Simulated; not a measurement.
# UPBE0/def2-TZVPP run of GeH3 (SMILES [GeH3])

What is the electronic atomisation energy of GeH3 at UPBE0/def2-TZVPP? 

Program for the calculation: unnamed code.

41 further runs of the same task are left out: 41 set aside as unsound or not needed.

## Step 1: The system as given

GeH3: 4 atoms, total charge 0, spin state doublet. SMILES: `[GeH3]`. The shape is that of a PBE0-D4/def2-TZVP optimisation.

Bond lengths: Ge1–H2 1.539 Å, Ge1–H3 1.539 Å, Ge1–H4 1.539 Å. Angles: H2–Ge1–H3 111.1°, H2–Ge1–H4 111.1°, H3–Ge1–H4 111.1°.

## Step 2: The energy at UPBE0/def2-TZVPP

Input file run.yaml:

```yaml
crystal:
  periodic: [false, false, false]
  atoms:
    - {symbol: Ge, position_ang: [0.214600, -0.125900, -0.249400]}
    - {symbol: H, position_ang: [1.055000, 0.109600, 1.018300]}
    - {symbol: H, position_ang: [-0.882800, -1.175900, -0.000100]}
    - {symbol: H, position_ang: [-0.386800, 1.192200, -0.768800]}
basis:
  gaussian: {orbitals: def2-TZVPP}
accuracy: high
output: {orbitals: {seedname: orbitals}}
hamiltonian: {xc: pbe0}
magnetization: {spin_polarized: true, initial_magnetization: 1}
```

Launch:

```bash
dft run run.yaml --threads 1 --pin off --max-ram 3480MiB --events-out events.jsonl --progress --plain --runs-dir runs
```

Output:

```text
Warning: RAYON_NUM_THREADS=1 ignored (pool sized by the plan → 1); use --threads N
Functional definition: PBE0
  name "PBE0"
  parameter a = 0.25
  parameter kappa = 0.804
  parameter beta = 0.06672455060314922
  exchange = (1 - a)*pbe_x(kappa = kappa, mu = beta*pi^2/3) + a*exact_x
  correlation = pbe_c(beta = beta)
1427 factors; integrals over basis functions are off by at most 4.4e-9 eV
mean field evaluation 1: about -56558.0080 eV, gradient 1.1e1 eV
mean field evaluation 2: about -56558.1997 eV, gradient 9.7e0 eV
mean field evaluation 4: about -56558.3303 eV, gradient 2.3e-1 eV
mean field evaluation 8: about -56558.3371 eV, gradient 7.0e-3 eV
mean field evaluation 16: about -56558.3371 eV, gradient 1.0e-6 eV
mean field -56558.33708737 eV, -2078.4805513431 hartree, gradient 3.2e-8 eV, S^2 0.752221; 0 other end points of the search recorded, 0 dependent functions left out
reference -56558.33708956 eV, -2078.4805514235 hartree; 18, 17 occupied and 72, 73 virtual orbitals, 1427 factors
Total energy: -56558.33708956 eV, -2078.4805514235 hartree
```

It took 6.3 s on 1 thread of Arm Neoverse V1, shared host; peak memory 0.28 GiB.

## Step 3: The Ge atom at the same level

Input file input.yaml:

```yaml
crystal:
  periodic: [false, false, false]
  atoms:
    - {symbol: Ge, position_ang: [0.000000, 0.000000, 0.000000]}
basis:
  gaussian: {orbitals: def2-TZVPP}
total_charge: 0
magnetization: {spin_polarized: true, initial_magnetization: 2}
hamiltonian: {xc: pbe0}
accuracy: high
```

Run the same way, it converges to -2076.65516 Eh (log not shown).

## Step 4: The H atom

Input file molecule.yaml:

```yaml
crystal:
  periodic: [false, false, false]
  atoms:
    - {symbol: H, position_ang: [0.000000, 0.000000, 0.000000]}
basis:
  gaussian:
    orbitals: def2-TZVPP
magnetization:
  spin_polarized: true
  initial_magnetization: 1
hamiltonian:
  xc: pbe0
accuracy: high
```

Run the same way, it converges to -0.50104 Eh (log not shown).

## Step 5: Summary of results

At UPBE0/def2-TZVPP:

```
                                    quantity           value
                      molecule: total energy  -2078.48055 Eh
molecule: HOMO energy (highest over α and β)        -6.29 eV
 molecule: LUMO energy (lowest over α and β)        -2.73 eV
                              molecule: ⟨S²⟩           0.752
                       Ge atom: total energy  -2076.65516 Eh
                               Ge atom: ⟨S²⟩           2.003
                        H atom: total energy     -0.50104 Eh
                                H atom: ⟨S²⟩           0.750
               electronic atomisation energy        8.770 eV
```

In words: Taking the molecule apart into free atoms costs 8.77 eV (846 kJ/mol), before zero-point energy and without spin-orbit coupling.
